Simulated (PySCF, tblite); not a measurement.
# C3H6B2F2O: geometry, infrared bands and NMR shifts

What infrared bands and NMR shifts should C3H6B2F2O (`BC(=C)OCB(F)F`) show?

Computed with tblite 0.8.0 and PySCF 2.14.0, with density-fitted response routines of our own, on a single molecule in the gas phase. Atoms are numbered from 0 throughout.

### Step 1. The molecule as given

14 atoms, charge 0, multiplicity 1; geometry from: force field or distance geometry start.

Bonds of the start (Å): B0–C1 1.56, C1–C2 1.34, C1–O3 1.37, O3–C4 1.39, C4–B5 1.57, B5–F6 1.45, B5–F7 1.45, B0–H8 1.19, B0–H9 1.20, C2–H10 1.11, C2–H11 1.09, C4–H12 1.11, C4–H13 1.12.

### Step 2. Optimising the geometry with GFN2-xTB

What the job is given:

```
{"job": {"kind": "relax", "xc": "GFN2-xTB", "basis": "xTB"}, "charge": 0, "multiplicity": 1}
B     -2.149700     1.199000    -0.391900
C     -1.126400     0.075400    -0.036700
C     -1.604900    -1.171700    -0.039900
O      0.176300     0.385000     0.268500
C      1.305400    -0.412300     0.105000
B      2.663800     0.242200     0.553500
F      2.632200     1.004800     1.781400
F      3.603500     0.683000    -0.463000
H     -2.584300     1.144200    -1.501300
H     -1.901700     2.301000     0.012400
H     -2.672800    -1.303100    -0.302400
H     -0.989500    -2.039600     0.195200
H      1.453300    -0.775000    -0.930100
H      1.194100    -1.333300     0.727200
```

Command:

```console
OMP_NUM_THREADS=1 python probes_run.py task.json out
```

The driver reads the jobs from task.json and runs them one after another.

Standard output:

```text
step      E/eV     max force
  0    -692.96704    4.435
  1    -693.70034    2.364
  2    -693.99163    3.205
  3    -694.13268    1.368
  4    -694.24636    0.640
  5    -694.27197    0.615
  6    -694.28646    0.306
  7    -694.29458    0.265
  8    -694.30591    0.366
  9    -694.31382    0.280
 10    -694.31965    0.188
 11    -694.32733    0.300
 12    -694.33780    0.395
 13    -694.34958    0.369
 14    -694.36030    0.242
 15    -694.36930    0.229
 16    -694.37721    0.229
 17    -694.38446    0.231
 18    -694.39102    0.219
 19    -694.39730    0.209
 20    -694.40340    0.194
 21    -694.40920    0.224
 22    -694.41493    0.202
 23    -694.42125    0.196
 24    -694.42890    0.232
 25    -694.43709    0.244
 26    -694.44395    0.258
 27    -694.44997    0.277
 28    -694.45761    0.283
 29    -694.46763    0.322
 30    -694.47657    0.340
 31    -694.47705    0.385
 32    -694.48624    0.163
 33    -694.48861    0.124
 34    -694.49279    0.129
 35    -694.49532    0.133
 36    -694.49732    0.114
 37    -694.49847    0.099
 38    -694.49973    0.094
 39    -694.50075    0.078
 40    -694.50157    0.065
 41    -694.50210    0.051
 42    -694.50255    0.057
 43    -694.50297    0.057
 44    -694.50337    0.056
 45    -694.50376    0.051
 46    -694.50419    0.052
 47    -694.50465    0.061
 48    -694.50512    0.075
 49    -694.50558    0.073
 50    -694.50608    0.058
 51    -694.50665    0.064
 52    -694.50726    0.052
 53    -694.50781    0.055
 54    -694.50831    0.112
 55    -694.50886    0.071
 56    -694.50950    0.056
 57    -694.50994    0.053
 58    -694.51013    0.046
 59    -694.51047    0.038
 60    -694.51079    0.046
 61    -694.51113    0.043
 62    -694.51136    0.035
 63    -694.51153    0.035
 64    -694.51172    0.039
 65    -694.51196    0.046
 66    -694.51226    0.049
 67    -694.51255    0.046
 68    -694.51279    0.037
 69    -694.51300    0.033
 70    -694.51319    0.033
 71    -694.51338    0.038
 72    -694.51356    0.030
 73    -694.51373    0.048
 74    -694.51391    0.035
 75    -694.51416    0.046
 76    -694.51458    0.057
 77    -694.51524    0.064
 78    -694.51623    0.137
 79    -694.51730    0.136
 80    -694.51902    0.183
 81    -694.52114    0.140
 82    -694.52352    0.192
 83    -694.52566    0.249
 84    -694.52757    0.255
 85    -694.52935    0.077
 86    -694.53070    0.158
 87    -694.53208    0.164
 88    -694.53386    0.121
 89    -694.53456    0.186
 90    -694.53579    0.120
 91    -694.53732    0.151
 92    -694.53970    0.141
 93    -694.54100    0.156
 94    -694.54159    0.169
 95    -694.54167    0.257
 96    -694.54312    0.037
 97    -694.54359    0.035
 98    -694.54361    0.256
 99    -694.54462    0.040
100    -694.54490    0.040
101    -694.54518    0.114
102    -694.54541    0.033
103    -694.54552    0.025
104    -694.54586    0.028
105    -694.54607    0.022
106    -694.54625    0.031
107    -694.54637    0.033
108    -694.54650    0.034
109    -694.54667    0.038
110    -694.54685    0.037
111    -694.54711    0.042
112    -694.54745    0.055
113    -694.54771    0.046
114    -694.54800    0.050
115    -694.54827    0.044
116    -694.54847    0.036
117    -694.54862    0.072
118    -694.54881    0.044
119    -694.54897    0.033
120    -694.54918    0.027
121    -694.54936    0.029
122    -694.54998    0.042
123    -694.55085    0.067
124    -694.55182    0.099
125    -694.55255    0.065
126    -694.55288    0.146
127    -694.55332    0.040
128    -694.55344    0.038
129    -694.55362    0.041
130    -694.55376    0.035
131    -694.55394    0.031
132    -694.55406    0.028
133    -694.55419    0.025
134    -694.55426    0.015
135    -694.55431    0.014
136    -694.55433    0.007
```

The steps of the relaxation: (not every step is listed)

| step | energy from step 0 (eV) | largest force (eV/Å) |
| --- | --- | --- |
| 0 | 0.0000 | 4.4347 |
| 1 | -0.7333 | 2.3643 |
| 2 | -1.0246 | 3.2053 |
| 3 | -1.1656 | 1.3680 |
| 4 | -1.2793 | 0.6403 |
| 5 | -1.3049 | 0.6148 |
| 6 | -1.3194 | 0.3065 |
| 7 | -1.3275 | 0.2647 |
| 8 | -1.3389 | 0.3657 |
| 20 | -1.4364 | 0.1935 |
| 32 | -1.5192 | 0.1626 |
| 44 | -1.5363 | 0.0560 |
| 56 | -1.5425 | 0.0555 |
| 68 | -1.5457 | 0.0368 |
| 80 | -1.5520 | 0.1829 |
| 92 | -1.5727 | 0.1407 |
| 104 | -1.5788 | 0.0284 |
| 116 | -1.5814 | 0.0355 |
| 128 | -1.5864 | 0.0380 |
| 131 | -1.5869 | 0.0306 |
| 132 | -1.5870 | 0.0281 |
| 133 | -1.5871 | 0.0248 |
| 134 | -1.5872 | 0.0150 |
| 135 | -1.5873 | 0.0137 |
| 136 | -1.5873 | 0.0072 |

Close pairs (by a distance rule), those that changed most:

| bond | before (Å) | after (Å) | change (Å) |
| --- | --- | --- | --- |
| B5–F6 | 1.446 | 1.307 | -0.138 |
| B5–F7 | 1.453 | 1.318 | -0.135 |
| B0–H9 | 1.200 | 1.165 | -0.035 |
| C2–H10 | 1.108 | 1.074 | -0.034 |
| B0–H8 | 1.193 | 1.166 | -0.027 |
| O3–C4 | 1.392 | 1.415 | +0.024 |
| C4–B5 | 1.573 | 1.589 | +0.016 |
| C4–H13 | 1.117 | 1.103 | -0.015 |

The final coordinates are the input of the step that follows.

### Step 3. Harmonic vibrations with GFN2-xTB

What the job is given:

```
{"job": {"kind": "ir", "xc": "GFN2-xTB", "basis": "xTB"}, "charge": 0, "multiplicity": 1}
B     -2.160623     1.259046    -0.242359
C     -1.087037     0.137856    -0.198995
C     -1.388331    -1.150386    -0.435145
O      0.174657     0.584150     0.103833
C      1.230264    -0.355181     0.185268
B      2.609876     0.341845     0.554350
F      2.779334     1.624286     0.743792
F      3.703641    -0.380488     0.693434
H     -3.263354     0.977037    -0.495080
H     -1.849708     2.359466    -0.019596
H     -2.402401    -1.417967    -0.664546
H     -0.680820    -1.962792    -0.413091
H      1.337360    -0.891416    -0.772167
H      0.996462    -1.125930     0.938137
```

Standard output:

```text
mode    cm-1     km/mol
  1      28.0      1.22
  2      69.7      0.07
  3      94.0      0.44
  4     150.0     10.34
  5     175.1      1.60
  6     238.3      1.23
  7     283.2      3.54
  8     395.3      7.35
  9     403.1     31.60
 10     431.7      4.51
 11     476.0     16.23
 12     522.2      8.17
 13     685.2     13.26
 14     773.0      1.01
 15     811.9     32.49
 16     813.2     99.05
 17     830.4     78.55
 18     858.8     73.78
 19     873.7      9.83
 20     973.6     41.13
 21    1059.3     38.64
 22    1156.1     77.46
 23    1164.3     14.91
 24    1222.0    262.77
 25    1250.3     77.52
 26    1306.9    206.60
 27    1320.2    391.78
 28    1398.7     14.75
 29    1452.3     12.92
 30    1609.5     99.41
 31    2670.7     82.69
 32    2718.7    104.35
 33    2828.9     28.21
 34    2865.7     27.76
 35    3104.0     26.30
 36    3158.1     16.55
```

The strongest bands and the atoms that carry them (share of the mass-weighted mode):

| cm⁻¹ | km/mol | atoms |
| --- | --- | --- |
| 813 | 99.0 | H9 30 %, H8 29 %, B0 25 % |
| 830 | 78.5 | C4 25 %, H13 24 %, H12 24 %, B5 21 % |
| 1222 | 262.8 | B5 41 %, F7 16 %, H13 16 %, H12 15 % |
| 1307 | 206.6 | C4 26 %, B5 24 %, H13 19 %, H12 18 % |
| 1320 | 391.8 | B5 69 %, F6 19 % |
| 1610 | 99.4 | C1 48 %, C2 41 % |
| 2671 | 82.7 | H8 62 %, H9 33 % |
| 2719 | 104.3 | H9 59 %, H8 30 %, B0 11 % |

### Step 4. Shielding tensors: PBE0/pcSseg-1

Same as in step 3 but for these lines:

```diff
@@ -1,2 +1,2 @@
-{"job": {"kind": "ir", "xc": "GFN2-xTB", "basis": "xTB"}, "charge": 0, "multiplicity": 1}
+{"job": {"kind": "nmr", "xc": "PBE0", "basis": "pcSseg-1"}, "charge": 0, "multiplicity": 1}
 B     -2.160623     1.259046    -0.242359
```

Level: GIAO PBE0/pcSseg-1 NMR shielding, non-relativistic, gas phase.

Standard output:

```text
coarse grid: 12408 points
cycle   1  E = -441.9218425733  dE =  9.247e-01  |g| = 7.409e-01  |ddm| = 3.217e+00
cycle   2  E = -441.8368981607  dE =  8.494e-02  |g| = 1.066e+00  |ddm| = 1.089e+00
cycle   3  E = -442.0138215050  dE = -1.769e-01  |g| = 1.211e-01  |ddm| = 6.788e-01
cycle   4  E = -442.0160433478  dE = -2.222e-03  |g| = 6.421e-02  |ddm| = 1.161e-01
cycle   5  E = -442.0169284715  dE = -8.851e-04  |g| = 1.385e-02  |ddm| = 5.979e-02
cycle   6  E = -442.0169776263  dE = -4.915e-05  |g| = 3.340e-03  |ddm| = 1.516e-02
cycle   7  E = -442.0169801611  dE = -2.535e-06  |g| = 9.544e-04  |ddm| = 2.987e-03
final grid: 122688 points
cycle   8  E = -442.0823617201  dE = -7.319e-05  |g| = 1.193e-02  |ddm| = 3.076e-02
cycle   9  E = -442.0823287327  dE =  3.299e-05  |g| = 1.820e-02  |ddm| = 1.662e-02
cycle  10  E = -442.0823872581  dE = -5.853e-05  |g| = 2.398e-03  |ddm| = 1.147e-02
cycle  11  E = -442.0823886662  dE = -1.408e-06  |g| = 5.259e-04  |ddm| = 2.556e-03
cycle  12  E = -442.0823887295  dE = -6.327e-08  |g| = 1.672e-04  |ddm| = 4.514e-04
cycle  13  E = -442.0823887357  dE = -6.282e-09  |g| = 4.082e-05  |ddm| = 1.327e-04
cycle  14  E = -442.0823887362  dE = -4.288e-10  |g| = 6.346e-06  |ddm| = 3.772e-05
converged SCF energy = -442.0823887362

GIAO shielding tensors (ppm)
atom      isotropic    diamagn.    paramagn.     s11        s22        s33       span
  0 B       25.338     191.890    -166.551    -34.451     -9.894    120.359    154.810
  1 C        3.625     250.766    -247.141   -101.846      3.848    108.874    210.720
  2 C       65.461     258.161    -192.701    -28.008     58.604    165.786    193.794
  3 O      206.599     399.191    -192.592     79.087    245.682    295.027    215.940
  4 C      131.620     253.890    -122.270    104.637    115.870    174.354     69.717
  5 B       73.027     191.650    -118.624     50.805     82.632     85.642     34.837
  6 F      238.668     467.911    -229.243     52.705    282.555    380.745    328.040
  7 F      248.108     464.454    -216.346     74.759    292.654    376.912    302.152
  8 H       24.920      29.651      -4.731     19.037     27.687     28.035      8.998
  9 H       24.686      30.127      -5.441     18.735     26.866     28.456      9.721
 10 H       26.129      30.607      -4.479     25.113     25.204     28.069      2.955
 11 H       26.261      32.971      -6.710     23.064     24.791     30.928      7.864
 12 H       28.072      32.034      -3.963     24.703     27.181     32.331      7.628
 13 H       28.089      32.098      -4.009     24.713     27.208     32.345      7.632
```

It took 19 s on 1 thread of Arm Neoverse V1, shared host; peak memory 0.73 GiB.

Shifts follow as δ = σ(reference) − σ, with reference shieldings (ppm) from runs at the same level and on the same kind of geometry: 1H TMS 31.72, 13C TMS 186.9, 19F CFCl3 170.9, 17O H2O 336.1, 11B BF3·OEt2 100.1. The references are single molecules in the gas phase, so shifts against H2O, NH3, PH3, H3PO4 or CFCl3 are not on the usual liquid scales and can be off by tens of ppm. Atoms listed in one row are averaged.

| atoms | environment | σ (ppm) | δ (ppm) | δ scaled to CDCl3 |
| --- | --- | --- | --- | --- |
| C1 | alkene carbon bearing oxygen | 3.6 | 183.3 | 177.0 |
| C2 | β carbon of an enol-ether or enamine type C=C | 65.5 | 121.5 | 116.6 |
| C4 | sp3 CH2 bonded to B and O | 131.6 | 55.3 | 52.1 |
| H8, H9 | hydrogen on a boron bonded to C | 24.80 | 6.91 | – |
| H10 | hydrogen on a β carbon of an enol-ether or enamine type C=C | 26.13 | 5.59 | 5.37 |
| H11 | hydrogen on a β carbon of an enol-ether or enamine type C=C | 26.26 | 5.46 | 5.25 |
| H12, H13 | hydrogen on an sp3 CH2 bonded to B and O | 28.08 | 3.64 | 3.53 |
| B0 | boron bonded to C, 2 H | 25.3 | 74.7 | – |
| B5 | boron bonded to C, 2 F | 73.0 | 27.0 | – |
| O3 | ether oxygen | 206.6 | 129.5 | – |
| F6, F7 | fluorine bonded to B | 243.4 | -72.4 | – |

The scaled column applies a straight-line fit of computed shieldings to shifts measured in CDCl3, and one for carbons that bear F (root-mean-square error 0.16 ppm for H, 1.9 ppm for C).

The run also stored atomic charges by several schemes (e):

| atoms | Mulliken | IAO | Hirshfeld | ESP fit |
| --- | --- | --- | --- | --- |
| B0 | 0.21 | 0.03 | 0.14 | 0.19 |
| C1 | -0.04 | 0.07 | 0.00 | 0.40 |
| C2 | -0.19 | -0.34 | -0.11 | -0.62 |
| O3 | -0.48 | -0.32 | -0.11 | -0.41 |
| C4 | -0.22 | -0.25 | -0.07 | -0.19 |
| B5 | 0.76 | 0.76 | 0.33 | 0.85 |
| F6, F7 | -0.28 | -0.30 | -0.13 | -0.33 |

Mayer bond orders: B0–C1 1.02, C1–C2 1.77, C1–O3 0.97, O3–C4 0.88, C4–B5 0.96, B5–F6 1.17, B5–F7 1.12.

### Step 5. What came out

| quantity | value |
| --- | --- |
| strongest single infrared mode (GFN2-xTB) | 1320 cm⁻¹, 392 km/mol |
| zero-point energy (GFN2-xTB) | 57.4 kcal/mol |
| 13C shifts against TMS (PBE0/pcSseg-1) | 183.3, 121.5, 55.3 ppm |
| 1H shifts against TMS (PBE0/pcSseg-1, means over atoms taken as alike) | 6.91, 5.59, 5.46, 3.64 ppm |
| 11B shifts against BF3·OEt2 (PBE0/pcSseg-1) | 74.7, 27.0 ppm |
| 17O shifts against H2O (PBE0/pcSseg-1) | 129.5 ppm |
| 19F shifts against CFCl3 (PBE0/pcSseg-1, means over atoms taken as alike) | -72.4 ppm |

Relaxing lowered the energy by 1.587 eV in 136 steps; the close pair that moved most is B5–F6, from 1.446 to 1.307 Å. No mode is imaginary among the 36: a minimum at this level. The strongest single mode, at 1320 cm⁻¹, moves mainly B5. Unscaled tight-binding wavenumbers are off by several per cent, some by more. Its intensities can rank the bands wrongly. C1 (alkene carbon bearing oxygen) lies farthest downfield among carbon, at 183.3 ppm; an sp2 carbon further deshielded by the attached heteroatom. At PBE0/pcSseg-1: Shielding is most anisotropic at F6, F7 (span 315 ppm, paramagnetic term -223 ppm).
